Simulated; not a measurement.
**Al3As2N: how the settings move a single-point run**

Question: which choices in the input matter for Al3As2N? The cell is built on a prototype (ordering on zincblende) and needn't be the phase found in nature.

Computed with an electronic-structure code (reference: DFT, r2SCAN, plane waves, PAW, unless a step's input says otherwise).

## (1) Starting point

The structure is orthorhombic, space group Imm2 (No. 44). Conventional cell: a = 3.694 Å, b = 11.221 Å, c = 5.148 Å, α = 90.00°, β = 90.00°, γ = 90.00°. N (site symmetry mm2) has 4 Al at 1.90 to 2.07 Å as nearest neighbours. Around Al (site symmetry mm2) lie 2 N at 2.07 Å and 2 As at 2.44 Å. Around As (site symmetry m) lie 4 Al at 2.40 to 2.46 Å. Around Al (site symmetry m) lie 1 N at 1.90 Å and 3 As at 2.40 to 2.46 Å.

Coordinates:

```
CELL_PARAMETERS angstrom
-1.84719 5.61030 2.57380
1.84719 -5.61030 2.57380
1.84719 5.61030 -2.57380
ATOMIC_POSITIONS crystal
N 0.99874 0.99874 0.00000
Al 0.18236 0.68236 0.50000
As 0.33252 0.99539 0.33713
Al 0.64938 0.78906 0.86032
As 0.65827 0.99539 0.66287
Al 0.92873 0.78906 0.13968
```

## (2) Reference

Input file input.yaml:

```yaml
crystal:
  lattice:
    - [-1.8471853251, 5.6102975666, 2.5738004094]
    - [1.8471853251, -5.6102975666, 2.5738004094]
    - [1.8471853251, 5.6102975666, -2.5738004094]
  atoms:
    - { symbol: "N", position: [-0.001262832, -0.001262832, 0.0] }
    - { symbol: Al, position: [0.182362574, 0.682362574, 0.5] }
    - { symbol: As, position: [0.3325233411, -0.0046055604, 0.3371289015] }
    - { symbol: Al, position: [0.6493797386, 0.7890556895, 0.8603240492] }
    - { symbol: As, position: [0.6582655381, -0.0046055604, 0.6628710985] }
    - { symbol: Al, position: [0.9287316403, 0.7890556895, 0.1396759508] }
kpoints:
  mp_grid: { grid: [6, 6, 6] }
hamiltonian:
  xc: r2scan
scf:
  occupations: { method: fermi_dirac, width: 0.02 }
  n_extra_bands: 5
output:
  forces: true
  stress: true
  eigenvalues: true
  write_density: true
  write_potential: true
  elf: true
  volumetric_format: npy
```

Run with:

```bash
$ dft run input.yaml --threads 4 --pin off --max-ram 4608MiB --backend cpu --events-out ev --progress --plain --runs-dir out
```

The program printed, cut to the lines that bear on the results:

```text
Warning: RAYON_NUM_THREADS=4 ignored (pool sized by the plan → 4); use --threads N
[...]
scf.n_extra_bands = 5 over 22 filled bands (N_el = 44.0): the run solves 27 bands
[...]
Pseudopotentials: kind: paw
Pseudopotential: N, paw, valence charge 5, recommended cutoff 500 eV (meta_gga), N.paw
Pseudopotential: Al, paw, valence charge 3, recommended cutoff 500 eV (meta_gga), Al.paw
Pseudopotential: As, paw, valence charge 15, recommended cutoff 500 eV (meta_gga), As.paw
Functional definition: r2SCAN
[...]
Crystal: 6 atoms, lattice volume = 106.692 Å³
Basis set: ecut = 500 eV, 2719 PW (Γ), FFT grids on a1+a2, a2, a2+a3, exchange–correlation on 160×192×108 points (64 copies of the dense FFT grid, shifted against one another)
Bands: 27, of which v1, the nominal top of the filled ones, is band 22 counted from 1 (21 counted from 0)
Symmetry: 4 space group operations
Space group: Imm2 (ITA 44), of the structure as read, at distance tolerance 4.7e-5 Å
k-points: 46 of 216 (time reversal used)
[...]
SCF iter   1: F=—  HF=-11739.462524 eV  |F-HF|=—  |Δ(HF+E_count)|=         —  Δρ=5.52e-3  dr2=6.25e-2  dr2_τ=1.23e-1  ethr=1.77e-3  ⟨swp⟩=7.4  Hψ=6261  notcnv=0
[...]
SCF iter   8: F=-11739.562457 eV  HF=-11739.562457 eV  |F-HF|=7.75e-10  |Δ(HF+E_count)|=   3.08e-8  Δρ=2.83e-6  dr2=1.02e-8  dr2_τ=1.26e-10  ethr=2.27e-10  ⟨swp⟩=12.5  Hψ=7751  notcnv=0
[...]
SCF converged after 8 iterations
Free energy (F): -11739.562457 eV
[...]
E sigma→0 (E₀):  -11739.562453 eV
Entropy (-TS):   -0.000007 eV (-0.001 meV/atom)
Fermi energy:    8.118245 eV
[...]
--- Forces (eV/Å), atoms counted from 1 ---
  atom   1  N      0.00000000     0.00000000    -0.00337275
  atom   2  Al     0.00000000     0.00000000     0.00554689
  atom   3  As     0.00000000     0.00165679     0.00191713
  atom   4  Al    -0.00000000    -0.00226740    -0.00300220
  atom   5  As    -0.00000000    -0.00165679     0.00191713
  atom   6  Al     0.00000000     0.00226740    -0.00300220
[...]
--- Stress (GPa, compression-positive) ---
        0.084158       0.000000       0.000000
        0.000000      -0.009742       0.000000
        0.000000       0.000000      -0.030812
  P = ⅓ Tr σ = 0.0145 GPa (0.145 kbar)
--- Band table (eV; the first three rows and the last of 46) ---
  k-point 0: bands = ["-27.5752", "-27.5731", "-27.5676", "-27.5667", "-27.5585", "-27.5560", "-27.5399", "-27.5396", "-27.5337", "-27.5331", "-8.6036", "-4.7577", "-3.0290", "1.4641", "1.8649", "2.8464", "3.1303", "3.3146", "6.4469", "6.4497", "6.5146", "7.7335", "8.2355", "10.8546", [...]
[...]
```

Wall time 22 s (4 threads of Arm Neoverse N1, shared host); peak memory 0.67 GiB.

## (3) Changing settings: occupations.method gaussian, occupations.width 0.5

Changes to input.yaml since step 2:

```diff
@@ -17,3 +17,3 @@
 scf:
-  occupations: { method: fermi_dirac, width: 0.02 }
+  occupations: { method: gaussian, width: 0.5 }
   n_extra_bands: 5
@@ -23,5 +23 @@
   eigenvalues: true
-  write_density: true
-  write_potential: true
-  elf: true
-  volumetric_format: npy
```

Run with:

```bash
$ dft run input.yaml --threads 4 --pin off --max-ram 4608MiB --backend cpu --events-out ev --progress --plain --runs-dir out
```

The program printed, cut to the lines that bear on the results:

```text
Warning: RAYON_NUM_THREADS=4 ignored (pool sized by the plan → 4); use --threads N
[...]
scf.n_extra_bands = 5 over 22 filled bands (N_el = 44.0): the run solves 27 bands
[...]
Pseudopotentials: kind: paw
Pseudopotential: N, paw, valence charge 5, recommended cutoff 500 eV (meta_gga), N.paw
Pseudopotential: Al, paw, valence charge 3, recommended cutoff 500 eV (meta_gga), Al.paw
Pseudopotential: As, paw, valence charge 15, recommended cutoff 500 eV (meta_gga), As.paw
Functional definition: r2SCAN
[...]
Crystal: 6 atoms, lattice volume = 106.692 Å³
Basis set: ecut = 500 eV, 2719 PW (Γ), FFT grids on a1+a2, a2+a3, a3, exchange–correlation on 160×108×192 points (64 copies of the dense FFT grid, shifted against one another)
Bands: 27, of which v1, the nominal top of the filled ones, is band 22 counted from 1 (21 counted from 0)
Symmetry: 4 space group operations
[...]
SCF iter   8: F=-11739.570891 eV  HF=-11739.570891 eV  |F-HF|=7.00e-9  |Δ(HF+E_count)|=   3.81e-8  Δρ=7.24e-6  dr2=7.64e-8  dr2_τ=3.67e-9  ethr=2.27e-10  ⟨swp⟩=5.0  Hψ=5960  notcnv=0
[...]
SCF converged after 8 iterations
Free energy (F): -11739.570891 eV
[...]
E sigma→0 (E₀):  -11739.558831 eV
Entropy (-TS):   -0.024120 eV (-4.020 meV/atom)
Fermi energy:    8.207931 eV
[...]
--- Forces (eV/Å), atoms counted from 1 ---
  atom   1  N      0.00000000     0.00000000    -0.00012845
  atom   2  Al    -0.00000000     0.00000000    -0.03733558
  atom   3  As    -0.00000000    -0.00518845    -0.03024877
  atom   4  Al    -0.00000000     0.01944870     0.04895648
  atom   5  As    -0.00000000     0.00518845    -0.03024877
  atom   6  Al     0.00000000    -0.01944870     0.04895648
[...]
--- Stress (GPa, compression-positive) ---
       -0.078138       0.000000       0.000000
        0.000000      -0.001831       0.000000
        0.000000       0.000000       0.120174
  P = ⅓ Tr σ = 0.0134 GPa (0.134 kbar)
--- Band table (eV; the first three rows and the last of 46) ---
[... band rows left out ...]
[...]
```

Wall time 17 s (4 threads of Arm Neoverse N1, shared host); peak memory 0.66 GiB.

Changing the smearing moves the energy by +0.6 meV/atom (σ→0 values), and the gap on the mesh goes from 0.24 to 0.26 eV and the largest force goes from 0.01 to 0.05 eV/Å.

## (4) Changed: xc_grid 3

Changes to input.yaml since step 2:

```diff
@@ -23,5 +23,3 @@
   eigenvalues: true
-  write_density: true
-  write_potential: true
-  elf: true
-  volumetric_format: npy
+basis:
+  xc_grid: 3
```

Run with:

```bash
$ dft run input.yaml --threads 4 --pin off --max-ram 4608MiB --backend cpu --events-out ev --progress --plain --runs-dir out
```

The program printed, cut to the lines that bear on the results:

```text
Warning: RAYON_NUM_THREADS=4 ignored (pool sized by the plan → 4); use --threads N
[...]
scf.n_extra_bands = 5 over 22 filled bands (N_el = 44.0): the run solves 27 bands
[...]
Pseudopotentials: kind: paw
Pseudopotential: N, paw, valence charge 5, recommended cutoff 500 eV (meta_gga), N.paw
Pseudopotential: Al, paw, valence charge 3, recommended cutoff 500 eV (meta_gga), Al.paw
Pseudopotential: As, paw, valence charge 15, recommended cutoff 500 eV (meta_gga), As.paw
Functional definition: r2SCAN
[...]
Crystal: 6 atoms, lattice volume = 106.692 Å³
Basis set: ecut = 500 eV, 2719 PW (Γ), FFT grids on a1+a2, a2+a3, a3, exchange–correlation on 120×81×144 points (27 copies of the dense FFT grid, shifted against one another)
Bands: 27, of which v1, the nominal top of the filled ones, is band 22 counted from 1 (21 counted from 0)
Symmetry: 4 space group operations
[...]
SCF iter   8: F=-11739.562488 eV  HF=-11739.562488 eV  |F-HF|=7.99e-10  |Δ(HF+E_count)|=   3.07e-8  Δρ=2.83e-6  dr2=1.02e-8  dr2_τ=1.27e-10  ethr=2.27e-10  ⟨swp⟩=9.4  Hψ=5218  notcnv=0
[...]
SCF converged after 8 iterations
Free energy (F): -11739.562488 eV
[...]
E sigma→0 (E₀):  -11739.562484 eV
Entropy (-TS):   -0.000007 eV (-0.001 meV/atom)
Fermi energy:    8.118253 eV
[...]
--- Forces (eV/Å), atoms counted from 1 ---
  atom   1  N      0.00000000     0.00000000    -0.00334989
  atom   2  Al     0.00000000     0.00000000     0.00555057
  atom   3  As     0.00000000     0.00165427     0.00191665
  atom   4  Al    -0.00000000    -0.00226868    -0.00300313
  atom   5  As    -0.00000000    -0.00165427     0.00191665
  atom   6  Al     0.00000000     0.00226868    -0.00300313
[...]
--- Stress (GPa, compression-positive) ---
        0.084135       0.000000       0.000000
        0.000000      -0.009743       0.000000
        0.000000       0.000000      -0.030815
  P = ⅓ Tr σ = 0.0145 GPa (0.145 kbar)
--- Band table (eV; the first three rows and the last of 46) ---
[... band rows left out ...]
[...]
```

Run time: 16 s. Hardware: 4 threads of Arm Neoverse N1, shared host; peak memory 0.58 GiB.

Changing the numerical grids leaves the energy as it was (0.0 meV/atom).

## (5) The same system, input altered

Changes to input.yaml since step 2:

```diff
@@ -19,2 +19,4 @@
   n_extra_bands: 5
+  convergence: { dr2_threshold: 0.0001 }
+  max_iter: 63
 output:
@@ -23,5 +25 @@
   eigenvalues: true
-  write_density: true
-  write_potential: true
-  elf: true
-  volumetric_format: npy
```

Run with:

```bash
$ dft run input.yaml --threads 4 --pin off --max-ram 4608MiB --backend cpu --events-out ev --progress --plain --runs-dir out
```

The program printed, cut to the lines that bear on the results:

```text
Warning: scf.convergence.dr2_threshold = 1e-4 eV is looser than this run's default, which is 1e-7 eV or tighter. The error in the forces grows as the threshold's square root, so leave the key out unless less accurate forces are enough
Warning: output.stress: scf.convergence.dr2_threshold = 1e-4 eV is looser than the 6e-10 eV advised for a printed stress (1e-10 eV for each atom of the cell: 6). What an SCF threshold leaves in a stress goes as its square root, and in the free energy as the threshold itself, and one [...]
Warning: RAYON_NUM_THREADS=4 ignored (pool sized by the plan → 4); use --threads N
[...]
scf.n_extra_bands = 5 over 22 filled bands (N_el = 44.0): the run solves 27 bands
[...]
Pseudopotentials: kind: paw
Pseudopotential: N, paw, valence charge 5, recommended cutoff 500 eV (meta_gga), N.paw
Pseudopotential: Al, paw, valence charge 3, recommended cutoff 500 eV (meta_gga), Al.paw
Pseudopotential: As, paw, valence charge 15, recommended cutoff 500 eV (meta_gga), As.paw
Functional definition: r2SCAN
[...]
Crystal: 6 atoms, lattice volume = 106.692 Å³
[...]
Space group: Imm2 (ITA 44), of the structure as read, at distance tolerance 4.7e-5 Å
k-points: 46 of 216 (time reversal used)
[...]
SCF iter   1: F=—  HF=-11739.462524 eV  |F-HF|=—  |Δ(HF+E_count)|=         —  Δρ=5.51e-3  dr2=6.25e-2  dr2_τ=1.23e-1  ethr=1.77e-3  ⟨swp⟩=7.3  Hψ=6252  notcnv=0
[...]
SCF iter   6: F=-11739.562455 eV  HF=-11739.562457 eV  |F-HF|=1.33e-6  |Δ(HF+E_count)|=   1.11e-5  Δρ=5.41e-5  dr2=3.99e-6  dr2_τ=2.43e-7  ethr=9.23e-8  ⟨swp⟩=7.4  Hψ=4909  notcnv=0
[...]
SCF converged after 6 iterations
Free energy (F): -11739.562455 eV
[...]
E sigma→0 (E₀):  -11739.562452 eV
Entropy (-TS):   -0.000007 eV (-0.001 meV/atom)
Fermi energy:    8.118058 eV
[...]
--- Forces (eV/Å), atoms counted from 1 ---
  atom   1  N      0.00000000     0.00000000    -0.00340755
  atom   2  Al     0.00000000     0.00000000     0.00549654
  atom   3  As     0.00000000     0.00160826     0.00173827
  atom   4  Al    -0.00000000    -0.00174453    -0.00259250
  atom   5  As    -0.00000000    -0.00160826     0.00173827
  atom   6  Al     0.00000000     0.00174453    -0.00259250
[...]
--- Stress (GPa, compression-positive) ---
        0.083744       0.000000       0.000000
        0.000000      -0.011541       0.000000
        0.000000       0.000000      -0.031402
  P = ⅓ Tr σ = 0.0136 GPa (0.136 kbar)
--- Band table (eV; the first three rows and the last of 46) ---
[... band rows left out ...]
[...]
```

Run time: 17 s. Hardware: 4 threads of Arm Neoverse N1, shared host; peak memory 0.67 GiB.

[end of part 1 of 2]
